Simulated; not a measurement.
# CH₄FNOSi: geometry optimisation

Aim: relax CH₄FNOSi at this level.

Program: an electronic-structure code. Level of theory: RKS PBE0-D4/def2-SVPD. These are calculated values, not measurements.

## (1) Where the work starts

SMILES `OC1(F)N[SiH2]1`, 9 atoms, charge 0, spin multiplicity 1.

Atoms are counted from 1 here; the program's logs count them from 0.

Bond lengths: O1–C2 1.370 Å, O1–H6 0.978 Å, C2–F3 1.411 Å, C2–N4 1.436 Å, C2–Si5 1.879 Å, N4–Si5 1.784 Å, N4–H7 1.025 Å, Si5–H8 1.495 Å, Si5–H9 1.495 Å. Angles: C2–O1–H6 108.5°, O1–C2–F3 109.6°, O1–C2–N4 118.6°, O1–C2–Si5 128.0°, F3–C2–N4 113.0°, F3–C2–Si5 116.2°, N4–C2–Si5 63.5°, C2–N4–Si5 70.5°, C2–N4–H7 119.2°, Si5–N4–H7 130.4°, C2–Si5–N4 46.1°, C2–Si5–H8 117.2°, C2–Si5–H9 126.0°, N4–Si5–H8 118.8°, N4–Si5–H9 115.2°, H8–Si5–H9 114.9°.

Coordinates:

```
O     1.13544    1.45764    0.24803
C     0.62940    0.23348   -0.10244
F     1.58845   -0.47903   -0.85249
N    -0.68739    0.17124   -0.67097
Si   -0.63644   -0.80226    0.82290
H     0.89907    2.10217   -0.44849
H    -0.79703   -0.11632   -1.64846
H    -0.51523   -2.28846    0.71129
H    -1.52768   -0.32476    1.92353
```

## (2) Relaxation

Input file input.yaml:

```yaml
crystal:
  periodic: [false, false, false]
  atoms:
    - { symbol: O, position_ang: [1.135443, 1.457641, 0.248034] }
    - { symbol: C, position_ang: [0.629398, 0.233482, -0.102445] }
    - { symbol: F, position_ang: [1.588451, -0.479026, -0.852493] }
    - { symbol: "N", position_ang: [-0.687385, 0.171238, -0.670973] }
    - { symbol: Si, position_ang: [-0.636442, -0.802263, 0.822902] }
    - { symbol: H, position_ang: [0.899073, 2.102166, -0.448493] }
    - { symbol: H, position_ang: [-0.797033, -0.116317, -1.64846] }
    - { symbol: H, position_ang: [-0.515227, -2.288459, 0.711294] }
    - { symbol: H, position_ang: [-1.527678, -0.324762, 1.923534] }
basis:
  gaussian: { orbitals: def2-SVPD }
hamiltonian:
  xc: pbe0
  dispersion: d4
output:
  forces: true
relax:
  f_tol: 0.003
  max_steps: 120
```

The run is started by

```sh
$ dft run input.yaml --threads 1 --pin off --max-ram 2560MiB --backend cpu --events-out ev --progress --plain --runs-dir out
```

Log:

```text
Warning: RAYON_NUM_THREADS=1 ignored (pool sized by the plan → 1); use --threads N
The last accepted step is kept in <dir> (removed where the run ends without a failure and the disk answers)
Engine: dft, aarch64-unknown-linux-gnu
Functional definition: PBE0
  parameter a = 0.25
  parameter kappa = 0.804
  parameter beta = 0.06672455060314922
  exchange = (1 - a)*pbe_x(kappa = kappa, mu = beta*pi^2/3) + a*exact_x
  correlation = pbe_c(beta = beta)
1215 factors; their error is unknown
mean field evaluation 1: about -15207.6243 eV, gradient 5.8e1 eV
mean field evaluation 2: about -15197.4935 eV, gradient 8.8e1 eV
mean field evaluation 4: about -15213.9851 eV, gradient 5.5e0 eV
mean field evaluation 8: about -15214.0375 eV, gradient 8.4e-2 eV
mean field evaluation 16: about -15214.1109 eV, gradient 6.6e-5 eV
mean field -15214.11091227 eV, -559.1082635312 hartree, gradient 6.6e-5 eV, S^2 0.000000; 0 other end points of the search recorded, 0 dependent functions left out
the calculation of the forces begins
reference -15214.11094796 eV, -559.1082648426 hartree; 24, 24 occupied and 118, 118 virtual orbitals, 1215 factors
relax step   1: F+E_penalty+E_count = -15214.25636738 eV  Δ(F+E_penalty+E_count) = +0.000e0 eV  max|allowed force component| = 6.335e-1 eV/Å  Δτ_max = 0.0000 Å  (27 SCF iters, accepted)
these checks for a lower state are left out or cut short: starts, cluster_reference, orbital_swaps, neighbouring_geometries, increment
1215 factors; their error is unknown
mean field -15214.13772758 eV, -559.1092489756 hartree, gradient 1.4e-5 eV, S^2 0.000000; 0 other end points of the search recorded, 0 dependent functions left out
the calculation of the forces begins
reference -15214.13776317 eV, -559.1092502835 hartree; 24, 24 occupied and 118, 118 virtual orbitals, 1215 factors
relax step   2: F+E_penalty+E_count = -15214.28351252 eV  Δ(F+E_penalty+E_count) = -2.715e-2 eV  max|allowed force component| = 2.685e-1 eV/Å  Δτ_max = 0.0187 Å  (31 SCF iters, accepted)
these checks for a lower state are left out or cut short: starts, cluster_reference, orbital_swaps, neighbouring_geometries, increment
1215 factors; their error is unknown
mean field -15214.14341870 eV, -559.1094581203 hartree, gradient 1.4e-5 eV, S^2 0.000000; 0 other end points of the search recorded, 0 dependent functions left out
the calculation of the forces begins
reference -15214.14345428 eV, -559.1094594280 hartree; 24, 24 occupied and 118, 118 virtual orbitals, 1215 factors
relax step   3: F+E_penalty+E_count = -15214.28945660 eV  Δ(F+E_penalty+E_count) = -5.944e-3 eV  max|allowed force component| = 8.063e-2 eV/Å  Δτ_max = 0.0121 Å  (31 SCF iters, accepted)
these checks for a lower state are left out or cut short: starts, cluster_reference, orbital_swaps, neighbouring_geometries, increment
1215 factors; their error is unknown
mean field evaluation 32: about -15214.0679 eV, gradient 5.7e-1 eV
mean field -15214.14382696 eV, -559.1094731236 hartree, gradient 1.4e-5 eV, S^2 0.000000; 0 other end points of the search recorded, 0 dependent functions left out
the calculation of the forces begins
reference -15214.14386255 eV, -559.1094744316 hartree; 24, 24 occupied and 118, 118 virtual orbitals, 1215 factors
relax step   4: F+E_penalty+E_count = -15214.28985313 eV  Δ(F+E_penalty+E_count) = -3.965e-4 eV  max|allowed force component| = 3.810e-2 eV/Å  Δτ_max = 0.0032 Å  (32 SCF iters, accepted)
these checks for a lower state are left out or cut short: starts, cluster_reference, orbital_swaps, neighbouring_geometries, increment
1215 factors; their error is unknown
mean field -15214.14418663 eV, -559.1094863413 hartree, gradient 1.4e-5 eV, S^2 0.000000; 0 other end points of the search recorded, 0 dependent functions left out
the calculation of the forces begins
reference -15214.14422223 eV, -559.1094876498 hartree; 24, 24 occupied and 118, 118 virtual orbitals, 1215 factors
relax step   5: F+E_penalty+E_count = -15214.29019429 eV  Δ(F+E_penalty+E_count) = -3.412e-4 eV  max|allowed force component| = 2.657e-2 eV/Å  Δτ_max = 0.0062 Å  (32 SCF iters, accepted)
these checks for a lower state are left out or cut short: starts, cluster_reference, orbital_swaps, neighbouring_geometries, increment
1215 factors; their error is unknown
mean field -15214.14437721 eV, -559.1094933450 hartree, gradient 1.4e-5 eV, S^2 0.000000; 0 other end points of the search recorded, 0 dependent functions left out
the calculation of the forces begins
reference -15214.14441281 eV, -559.1094946533 hartree; 24, 24 occupied and 118, 118 virtual orbitals, 1215 factors
relax step   6: F+E_penalty+E_count = -15214.29037441 eV  Δ(F+E_penalty+E_count) = -1.801e-4 eV  max|allowed force component| = 4.655e-2 eV/Å  Δτ_max = 0.0067 Å  (32 SCF iters, accepted)
these checks for a lower state are left out or cut short: starts, cluster_reference, orbital_swaps, neighbouring_geometries, increment
1215 factors; their error is unknown
mean field -15214.14463625 eV, -559.1095028646 hartree, gradient 1.4e-5 eV, S^2 0.000000; 0 other end points of the search recorded, 0 dependent functions left out
the calculation of the forces begins
reference -15214.14467184 eV, -559.1095041723 hartree; 24, 24 occupied and 118, 118 virtual orbitals, 1215 factors
relax step   7: F+E_penalty+E_count = -15214.29061120 eV  Δ(F+E_penalty+E_count) = -2.368e-4 eV  max|allowed force component| = 3.595e-2 eV/Å  Δτ_max = 0.0157 Å  (31 SCF iters, accepted)
these checks for a lower state are left out or cut short: starts, cluster_reference, orbital_swaps, neighbouring_geometries, increment
1215 factors; their error is unknown
mean field evaluation 64: about -15214.1448 eV, gradient 1.4e-3 eV
mean field -15214.14478140 eV, -559.1095081987 hartree, gradient 1.4e-5 eV, S^2 0.000000; 0 other end points of the search recorded, 0 dependent functions left out
the calculation of the forces begins
reference -15214.14481697 eV, -559.1095095061 hartree; 24, 24 occupied and 118, 118 virtual orbitals, 1215 factors
relax step   8: F+E_penalty+E_count = -15214.29073298 eV  Δ(F+E_penalty+E_count) = -1.218e-4 eV  max|allowed force component| = 2.176e-2 eV/Å  Δτ_max = 0.0148 Å  (31 SCF iters, accepted)
these checks for a lower state are left out or cut short: starts, cluster_reference, orbital_swaps, neighbouring_geometries, increment
1215 factors; their error is unknown
mean field -15214.14479949 eV, -559.1095088634 hartree, gradient 1.4e-5 eV, S^2 0.000000; 0 other end points of the search recorded, 0 dependent functions left out
the calculation of the forces begins
reference -15214.14483505 eV, -559.1095101703 hartree; 24, 24 occupied and 118, 118 virtual orbitals, 1215 factors
relax step   9: F+E_penalty+E_count = -15214.29074520 eV  Δ(F+E_penalty+E_count) = -1.222e-5 eV  max|allowed force component| = 1.389e-2 eV/Å  Δτ_max = 0.0093 Å  (32 SCF iters, accepted)
these checks for a lower state are left out or cut short: starts, cluster_reference, orbital_swaps, neighbouring_geometries, increment
1215 factors; their error is unknown
mean field -15214.14483308 eV, -559.1095100980 hartree, gradient 1.4e-5 eV, S^2 0.000000; 0 other end points of the search recorded, 0 dependent functions left out
the calculation of the forces begins
reference -15214.14486865 eV, -559.1095114049 hartree; 24, 24 occupied and 118, 118 virtual orbitals, 1215 factors
relax step  10: F+E_penalty+E_count = -15214.29076967 eV  Δ(F+E_penalty+E_count) = -2.446e-5 eV  max|allowed force component| = 1.490e-2 eV/Å  Δτ_max = 0.0056 Å  (32 SCF iters, accepted)
these checks for a lower state are left out or cut short: starts, cluster_reference, orbital_swaps, neighbouring_geometries, increment
1215 factors; their error is unknown
mean field -15214.14485624 eV, -559.1095109491 hartree, gradient 1.4e-5 eV, S^2 0.000000; 0 other end points of the search recorded, 0 dependent functions left out
the calculation of the forces begins
reference -15214.14489181 eV, -559.1095122561 hartree; 24, 24 occupied and 118, 118 virtual orbitals, 1215 factors
relax step  11: F+E_penalty+E_count = -15214.29078917 eV  Δ(F+E_penalty+E_count) = -1.950e-5 eV  max|allowed force component| = 1.055e-2 eV/Å  Δτ_max = 0.0022 Å  (32 SCF iters, accepted)
these checks for a lower state are left out or cut short: starts, cluster_reference, orbital_swaps, neighbouring_geometries, increment
1215 factors; their error is unknown
mean field -15214.14485683 eV, -559.1095109705 hartree, gradient 2.4e-5 eV, S^2 0.000000; 0 other end points of the search recorded, 0 dependent functions left out
the calculation of the forces begins
reference -15214.14489239 eV, -559.1095122775 hartree; 24, 24 occupied and 118, 118 virtual orbitals, 1215 factors
relax step  12: F+E_penalty+E_count = -15214.29079477 eV  Δ(F+E_penalty+E_count) = -5.602e-6 eV  max|allowed force component| = 2.921e-3 eV/Å  Δτ_max = 0.0015 Å  (22 SCF iters, accepted)
1215 factors; their error is unknown
mean field evaluation 96: about -15207.5860 eV, gradient 5.9e1 eV
mean field -15214.14485683 eV, -559.1095109705 hartree, gradient 2.4e-5 eV, S^2 0.000000; 1 other end points of the search recorded, 0 dependent functions left out
the calculation of the forces begins
reference -15214.14489239 eV, -559.1095122775 hartree; 24, 24 occupied and 118, 118 virtual orbitals, 1215 factors
Total energy: -15214.29083033 eV, -559.1148753981 hartree
Atom 0 at     1.094877     1.453085     0.257809 Å, force    -0.000689    -0.001820    -0.002012 eV/Å
Atom 1 at     0.616171     0.232260    -0.096197 Å, force     0.000947     0.000800     0.002921 eV/Å
Atom 2 at     1.570144    -0.446438    -0.837149 Å, force    -0.001163     0.001026    -0.000376 eV/Å
Atom 3 at    -0.688273     0.148583    -0.668388 Å, force     0.001299     0.000071    -0.001798 eV/Å
Atom 4 at    -0.639660    -0.801377     0.808723 Å, force    -0.001427    -0.000048     0.001055 eV/Å
Atom 5 at     0.952675     2.073233    -0.468975 Å, force     0.000286     0.000468     0.000311 eV/Å
Atom 6 at    -0.805267    -0.096533    -1.646119 Å, force     0.000012     0.000074    -0.000422 eV/Å
Atom 7 at    -0.501118    -2.277007     0.719386 Å, force     0.000233    -0.000369    -0.000065 eV/Å
Atom 8 at    -1.510949    -0.332105     1.913810 Å, force     0.000501    -0.000202     0.000386 eV/Å
Dipole moment:    -0.417885    -0.091940    -0.097530 e Å
```

Wall time 97 s (1 thread of Arm Neoverse V1, shared host); peak memory 0.31 GiB.

Energy and force along the way:

```csv
step,energy from step 1 (eV),largest force component (eV/Å)
1,0.0000,0.6335
2,-0.0271,0.2685
3,-0.0331,0.0806
4,-0.0335,0.0381
5,-0.0338,0.0266
6,-0.0340,0.0466
7,-0.0342,0.0360
8,-0.0344,0.0218
9,-0.0344,0.0139
10,-0.0344,0.0149
11,-0.0344,0.0106
12,-0.0344,0.0029
```

Bonds that changed most:

```csv
bond,before (Å),after (Å),change (Å)
N4–Si5,1.784,1.757,-0.027
C2–F3,1.411,1.386,-0.025
C2–Si5,1.879,1.861,-0.018
O1–H6,0.978,0.966,-0.012
O1–C2,1.370,1.358,-0.012
Si5–H9,1.495,1.483,-0.011
Si5–H8,1.495,1.485,-0.010
N4–H7,1.025,1.015,-0.010
```

## (3) Summary of results

| quantity | value |
| --- | --- |
| energy gained | 0.0344 eV |
| root mean square move | 0.033 Å |
| dipole moment | 2.11 D |

Bond lengths: O1–C2 1.358 Å, O1–H6 0.966 Å, C2–F3 1.386 Å, C2–N4 1.427 Å, C2–Si5 1.861 Å, N4–Si5 1.757 Å, N4–H7 1.015 Å, Si5–H8 1.485 Å, Si5–H9 1.483 Å. Angles: C2–O1–H6 109.2°, O1–C2–F3 109.7°, O1–C2–N4 118.6°, O1–C2–Si5 127.6°, F3–C2–N4 112.7°, F3–C2–Si5 116.9°, N4–C2–Si5 63.0°, C2–N4–Si5 70.7°, C2–N4–H7 120.4°, Si5–N4–H7 133.1°, C2–Si5–N4 46.3°, C2–Si5–H8 117.4°, C2–Si5–H9 125.6°, N4–Si5–H8 119.3°, N4–Si5–H9 116.0°, H8–Si5–H9 114.5°. No frequencies were computed here.
